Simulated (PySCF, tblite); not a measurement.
# C₂H₇B₂F₃Si: geometry, infrared bands and NMR shifts

Wanted: the infrared bands and NMR shifts of C₂H₇B₂F₃Si (`BC[Si@@H](B)C(F)(F)F`), by calculation.

Programs: tblite 0.8.0 and PySCF 2.14.0, with density-fitted response routines of our own. Each step states its level of theory. These are calculated values for one molecule in the gas phase, unless marked as measured. Atoms count from 0, in the outputs and in this text.

### 1 The molecule as given

15 atoms, charge 0, multiplicity 1; geometry from: force field or distance geometry start.

Bonds of the start (Å): B0–C1 1.58, C1–Si2 1.87, Si2–B3 1.95, Si2–C4 1.85, C4–F5 1.38, C4–F6 1.39, C4–F7 1.36, B0–H8 1.19, B0–H9 1.19, C1–H10 1.11, C1–H11 1.09, Si2–H12 1.47, B3–H13 1.18, B3–H14 1.20.

### 2 Optimising the geometry with GFN2-xTB

Job settings and geometry (Å):

```
{"job": {"kind": "relax", "xc": "GFN2-xTB", "basis": "xTB"}, "charge": 0, "multiplicity": 1}
B     -2.084500     0.626300    -0.013500
C     -1.169500    -0.523200    -0.604600
Si     0.604500     0.021900    -0.386600
B      0.678100     1.597900     0.759000
C      1.723800    -1.309200     0.250800
F      1.976000    -2.156000    -0.805000
F      2.904700    -0.663900     0.603900
F      1.230600    -1.978800     1.330200
H     -2.812400     0.392100     0.898000
H     -2.475100     1.429200    -0.794900
H     -1.337400    -1.418300     0.030500
H     -1.412900    -0.690300    -1.658700
H      1.114900     0.415800    -1.704700
H      1.005600     2.633800     0.297500
H      0.049100     1.630800     1.776200
```

The run is started by

```console
$ OMP_NUM_THREADS=1 python probes_run.py task.json out
```

The driver reads the jobs from task.json and runs them one after another.

Log:

```text
step      E/eV     max force
  0    -712.33429    2.676
  1    -712.59330    1.420
  2    -712.85890    1.081
  3    -712.94552    0.656
  4    -713.00067    0.561
  5    -713.02969    0.529
  6    -713.05082    0.367
  7    -713.06224    0.267
  8    -713.07054    0.236
  9    -713.07838    0.317
 10    -713.08512    0.298
 11    -713.08951    0.176
 12    -713.09217    0.106
 13    -713.09394    0.119
 14    -713.09581    0.123
 15    -713.09849    0.181
 16    -713.10170    0.176
 17    -713.10439    0.117
 18    -713.10615    0.116
 19    -713.10752    0.106
 20    -713.10924    0.155
 21    -713.11152    0.163
 22    -713.11354    0.100
 23    -713.11476    0.087
 24    -713.11573    0.085
 25    -713.11701    0.122
 26    -713.11878    0.148
 27    -713.12084    0.116
 28    -713.12263    0.088
 29    -713.12399    0.083
 30    -713.12521    0.114
 31    -713.12648    0.130
 32    -713.12771    0.098
 33    -713.12875    0.080
 34    -713.12960    0.076
 35    -713.13037    0.096
 36    -713.13113    0.097
 37    -713.13173    0.057
 38    -713.13212    0.043
 39    -713.13242    0.056
 40    -713.13279    0.093
 41    -713.13342    0.125
 42    -713.13444    0.132
 43    -713.13584    0.107
 44    -713.13738    0.100
 45    -713.13888    0.107
 46    -713.14035    0.152
 47    -713.14152    0.143
 48    -713.14184    0.129
 49    -713.14267    0.051
 50    -713.14296    0.039
 51    -713.14333    0.047
 52    -713.14365    0.069
 53    -713.14410    0.070
 54    -713.14455    0.052
 55    -713.14505    0.061
 56    -713.14555    0.059
 57    -713.14598    0.062
 58    -713.14633    0.057
 59    -713.14662    0.046
 60    -713.14694    0.038
 61    -713.14728    0.048
 62    -713.14769    0.053
 63    -713.14831    0.067
 64    -713.14915    0.073
 65    -713.15025    0.096
 66    -713.15162    0.117
 67    -713.15340    0.121
 68    -713.15563    0.153
 69    -713.15796    0.160
 70    -713.15990    0.108
 71    -713.16110    0.127
 72    -713.16119    0.127
 73    -713.16266    0.077
 74    -713.16345    0.086
 75    -713.16470    0.085
 76    -713.16576    0.085
 77    -713.16664    0.066
 78    -713.16717    0.062
 79    -713.16760    0.040
 80    -713.16790    0.042
 81    -713.16808    0.028
 82    -713.16819    0.035
 83    -713.16831    0.033
 84    -713.16849    0.030
 85    -713.16870    0.033
 86    -713.16884    0.027
 87    -713.16893    0.027
 88    -713.16902    0.026
 89    -713.16915    0.032
 90    -713.16934    0.043
 91    -713.16957    0.045
 92    -713.16981    0.038
 93    -713.17008    0.052
 94    -713.17045    0.064
 95    -713.17107    0.070
 96    -713.17216    0.089
 97    -713.17373    0.113
 98    -713.17539    0.109
 99    -713.17645    0.072
100    -713.17674    0.069
101    -713.17697    0.070
102    -713.17721    0.036
103    -713.17747    0.027
104    -713.17774    0.045
105    -713.17796    0.052
106    -713.17821    0.045
107    -713.17848    0.039
108    -713.17866    0.023
109    -713.17874    0.017
110    -713.17878    0.014
111    -713.17882    0.015
112    -713.17887    0.016
113    -713.17893    0.017
114    -713.17899    0.019
115    -713.17905    0.017
116    -713.17910    0.020
117    -713.17918    0.024
118    -713.17931    0.034
119    -713.17947    0.038
120    -713.17970    0.052
121    -713.17996    0.052
122    -713.18028    0.046
123    -713.18050    0.031
124    -713.18064    0.024
125    -713.18075    0.029
126    -713.18093    0.030
127    -713.18116    0.037
128    -713.18142    0.035
129    -713.18163    0.032
130    -713.18175    0.020
131    -713.18181    0.013
132    -713.18184    0.014
133    -713.18187    0.010
```

Relaxation path: (not every step is listed)

```
step  energy from step 0 (eV)  largest force (eV/Å)
   0                   0.0000                2.6757
   1                  -0.2590                1.4203
   2                  -0.5246                1.0812
   3                  -0.6112                0.6556
   4                  -0.6664                0.5607
   5                  -0.6954                0.5291
   6                  -0.7165                0.3669
   7                  -0.7279                0.2670
   8                  -0.7363                0.2364
  20                  -0.7749                0.1551
  32                  -0.7934                0.0976
  44                  -0.8031                0.1002
  56                  -0.8113                0.0586
  68                  -0.8213                0.1526
  80                  -0.8336                0.0417
  92                  -0.8355                0.0383
 104                  -0.8434                0.0448
 116                  -0.8448                0.0198
 128                  -0.8471                0.0355
 129                  -0.8473                0.0321
 130                  -0.8475                0.0196
 131                  -0.8475                0.0130
 132                  -0.8475                0.0136
 133                  -0.8476                0.0096
```

Distances of close pairs at the start and the end, largest changes first:

```
  bond  before (Å)  after (Å)  change (Å)
Si2–C4       1.852      1.971      +0.119
C1–Si2       1.869      1.927      +0.058
 C4–F6       1.391      1.352      -0.039
 B0–C1       1.584      1.546      -0.037
 C4–F5       1.377      1.347      -0.030
B3–H14       1.196      1.169      -0.028
C1–H10       1.110      1.090      -0.020
 B0–H8       1.190      1.171      -0.019
```

The next job starts from the end point, and lists it.

### 3 Harmonic vibrations with GFN2-xTB

Job settings and geometry (Å):

```
{"job": {"kind": "ir", "xc": "GFN2-xTB", "basis": "xTB"}, "charge": 0, "multiplicity": 1}
B     -2.228862     0.589545    -0.554804
C     -1.215902    -0.566893    -0.389501
Si     0.511905     0.282931    -0.311175
B      0.621765     1.582058     1.143303
C      1.707328    -1.243552     0.042602
F      1.609091    -2.245590    -0.852323
F      3.006247    -0.866869     0.037283
F      1.493337    -1.803219     1.253665
H     -2.631353     1.151825     0.389747
H     -2.553637     0.948010    -1.618229
H     -1.326540    -1.122860     0.541960
H     -1.194359    -1.280657    -1.211964
H      0.941548     0.605637    -1.687404
H      0.658577     2.730064     0.932120
H      0.596441     1.247558     2.262807
```

Log:

```text
mode    cm-1     km/mol
  1      28.5      0.36
  2      48.0      2.52
  3      81.2      2.23
  4      86.9      2.06
  5     129.3      1.30
  6     136.4      1.18
  7     173.2      1.03
  8     224.7      0.56
  9     232.2      3.40
 10     245.0      7.81
 11     374.2     61.13
 12     456.1      5.69
 13     459.8      2.65
 14     585.9     86.95
 15     629.7      0.59
 16     649.7     23.83
 17     666.2     76.63
 18     677.8      7.98
 19     700.6     59.49
 20     715.9     55.56
 21     745.2      8.44
 22     828.6    174.05
 23     876.1     78.95
 24    1010.0    136.40
 25    1020.8    123.85
 26    1025.7    204.81
 27    1059.9     30.98
 28    1068.0     80.89
 29    1124.7    114.71
 30    1175.1     12.49
 31    1214.2    105.09
 32    1445.6      2.09
 33    2173.3    306.70
 34    2635.1    104.22
 35    2655.9     25.95
 36    2674.1    134.05
 37    2694.5     68.78
 38    2978.5     19.09
 39    2993.0     15.86
```

Which atoms move in the most intense modes:

```
cm⁻¹  km/mol                      atoms
 829   174.1  H9 32 %, H8 32 %, B0 24 %
1010   136.4           C4 51 %, F6 14 %
1021   123.8  C1 25 %, C4 25 %, B0 18 %
1026   204.8           C4 66 %, F5 15 %
1125   114.7           C4 70 %, F5 11 %
1214   105.1  H8 36 %, H9 35 %, B0 24 %
2173   306.7                   H12 97 %
2674   134.1  H9 73 %, H8 17 %, B0 11 %
```

### 4 Shielding tensors: PBE0/pcSseg-1

The job, as its differences from that of step 3:

```diff
@@ -1,2 +1,2 @@
-{"job": {"kind": "ir", "xc": "GFN2-xTB", "basis": "xTB"}, "charge": 0, "multiplicity": 1}
+{"job": {"kind": "nmr", "xc": "PBE0", "basis": "pcSseg-1"}, "charge": 0, "multiplicity": 1}
 B     -2.228862     0.589545    -0.554804
```

Level: GIAO PBE0/pcSseg-1 NMR shielding, non-relativistic, gas phase.

Log:

```text
coarse grid: 13568 points
cycle   1  E = -718.2694456370  dE =  7.130e-01  |g| = 8.756e-01  |ddm| = 3.323e+00
cycle   2  E = -718.1199525585  dE =  1.495e-01  |g| = 1.324e+00  |ddm| = 1.153e+00
cycle   3  E = -718.4069522295  dE = -2.870e-01  |g| = 4.578e-02  |ddm| = 7.048e-01
cycle   4  E = -718.4072351505  dE = -2.829e-04  |g| = 3.024e-02  |ddm| = 5.745e-02
cycle   5  E = -718.4074329857  dE = -1.978e-04  |g| = 7.072e-03  |ddm| = 2.714e-02
cycle   6  E = -718.4074461906  dE = -1.320e-05  |g| = 1.239e-03  |ddm| = 7.949e-03
cycle   7  E = -718.4074465898  dE = -3.993e-07  |g| = 2.895e-04  |ddm| = 1.686e-03
final grid: 129176 points
cycle   8  E = -718.4698667998  dE = -5.004e-05  |g| = 7.374e-03  |ddm| = 2.393e-02
cycle   9  E = -718.4698613944  dE =  5.405e-06  |g| = 9.532e-03  |ddm| = 1.186e-02
cycle  10  E = -718.4698792935  dE = -1.790e-05  |g| = 8.267e-04  |ddm| = 6.171e-03
cycle  11  E = -718.4698794522  dE = -1.587e-07  |g| = 2.053e-04  |ddm| = 8.767e-04
cycle  12  E = -718.4698794603  dE = -8.081e-09  |g| = 7.924e-05  |ddm| = 2.169e-04
cycle  13  E = -718.4698794617  dE = -1.340e-09  |g| = 1.944e-05  |ddm| = 7.390e-05
cycle  14  E = -718.4698794617  dE = -7.617e-11  |g| = 3.885e-06  |ddm| = 1.947e-05
converged SCF energy = -718.4698794617

GIAO shielding tensors (ppm)
atom      isotropic    diamagn.    paramagn.     s11        s22        s33       span
  0 B       18.891     192.910    -174.020    -61.646    -15.919    134.236    195.882
  1 C      152.697     257.756    -105.059     98.099    161.434    198.558    100.459
  2 Si     399.784     881.170    -481.386    354.368    413.935    431.050     76.682
  3 B      -13.733     198.064    -211.796   -128.886    -63.532    151.220    280.106
  4 C       44.481     252.067    -207.586     38.560     40.996     53.888     15.328
  5 F      236.656     474.065    -237.409    143.689    241.171    325.109    181.421
  6 F      233.614     473.201    -239.587    135.146    235.762    329.933    194.787
  7 F      241.208     475.614    -234.407    143.304    255.083    325.237    181.933
  8 H       24.518      29.825      -5.307     16.678     27.260     29.616     12.938
  9 H       24.244      29.511      -5.267     17.086     27.018     28.629     11.543
 10 H       29.070      32.659      -3.589     25.624     27.789     33.798      8.174
 11 H       28.841      31.496      -2.654     25.650     27.329     33.545      7.895
 12 H       27.205      29.200      -1.995     23.865     25.423     32.327      8.462
 13 H       21.470      29.501      -8.031      9.347     26.429     28.634     19.286
 14 H       21.128      30.001      -8.874      7.554     27.559     28.270     20.717
```

It took 27 s on 1 thread of Arm Neoverse V1, shared host; peak memory 0.8 GiB.

Shifts follow as δ = σ(reference) − σ, with reference shieldings (ppm) from runs at the same level and on the same kind of geometry: ¹H TMS 31.72, ¹³C TMS 186.9, ²⁹Si TMS 349.2, ¹⁹F CFCl3 170.9, ¹¹B BF3·OEt2 100.1. The references are single molecules in the gas phase, so shifts against H2O, NH3, PH3, H3PO4 or CFCl3 are not on the usual liquid scales and can be off by tens of ppm. Atoms listed in one row are averaged.

```
     atoms                                environment  σ (ppm)  δ (ppm)  δ scaled to CDCl3
        C4                                 CF3 carbon     44.5    142.4              137.1
        C1                 sp3 CH2 bonded to B and Si    152.7     34.2               31.5
  H13, H14           hydrogen on a boron bonded to Si    21.30    10.42                  –
    H8, H9            hydrogen on a boron bonded to C    24.38     7.34                  –
       H12     hydrogen on a silicon bonded to 2 C, B    27.21     4.51                  –
       H11  hydrogen on an sp3 CH2 bonded to B and Si    28.84     2.88               2.82
       H10  hydrogen on an sp3 CH2 bonded to B and Si    29.07     2.65               2.60
        B3                    boron bonded to Si, 2 H    -13.7    113.8                  –
        B0                     boron bonded to C, 2 H     18.9     81.2                  –
       Si2                silicon bonded to 2 C, B, H    399.8    -50.6                  –
F5, F6, F7                    fluorine of a CF3 group    237.2    -66.2                  –
```

The scaled column applies a straight-line fit of computed shieldings to shifts measured in CDCl3, and one for carbons that bear F (root-mean-square error 0.16 ppm for H, 1.9 ppm for C).

Charges from the same density, by scheme (e):

```
     atoms  Mulliken    IAO  Hirshfeld  ESP fit
        B0      0.11   0.03       0.13     0.32
        C1     -0.70  -0.64      -0.21    -0.31
       Si2      0.53   0.74       0.30     0.09
        B3     -0.15  -0.20       0.10     0.34
        C4      0.53   0.57       0.17     0.48
F5, F6, F7     -0.28  -0.29      -0.11    -0.20
```

Mayer bond orders: B0–C1 1.07, C1–Si2 0.89, Si2–B3 0.98, Si2–C4 0.78, C4–F5 0.96, C4–F6 0.96, C4–F7 0.95.

### 5 Summary of results

| quantity | value |
| --- | --- |
| strongest single infrared mode (GFN2-xTB) | 2173 cm⁻¹, 307 km/mol |
| zero-point energy (GFN2-xTB) | 55.3 kcal/mol |
| ¹³C shifts against TMS (PBE0/pcSseg-1) | 142.4, 34.2 ppm |
| ¹H shifts against TMS (PBE0/pcSseg-1, means over atoms taken as alike) | 10.42, 7.34, 4.51, 2.88, 2.65 ppm |
| ¹¹B shifts against BF3·OEt2 (PBE0/pcSseg-1) | 113.8, 81.2 ppm |
| ²⁹Si shifts against TMS (PBE0/pcSseg-1) | -50.6 ppm |
| ¹⁹F shifts against CFCl3 (PBE0/pcSseg-1, means over atoms taken as alike) | -66.2 ppm |

What this shows: The optimisation took 133 steps and gained 0.848 eV; among the close pairs (by a distance rule), Si2–C4 changed most, from 1.852 to 1.971 Å. No mode is imaginary among the 39: a minimum at this level. The strongest single mode, at 2173 cm⁻¹, moves mainly H12. GFN2-xTB is a fitted tight-binding method: band positions and strengths are rough. Its intensities can rank the bands wrongly. At PBE0/pcSseg-1: Shielding is most anisotropic at B3 (span 280 ppm, paramagnetic term -212 ppm).
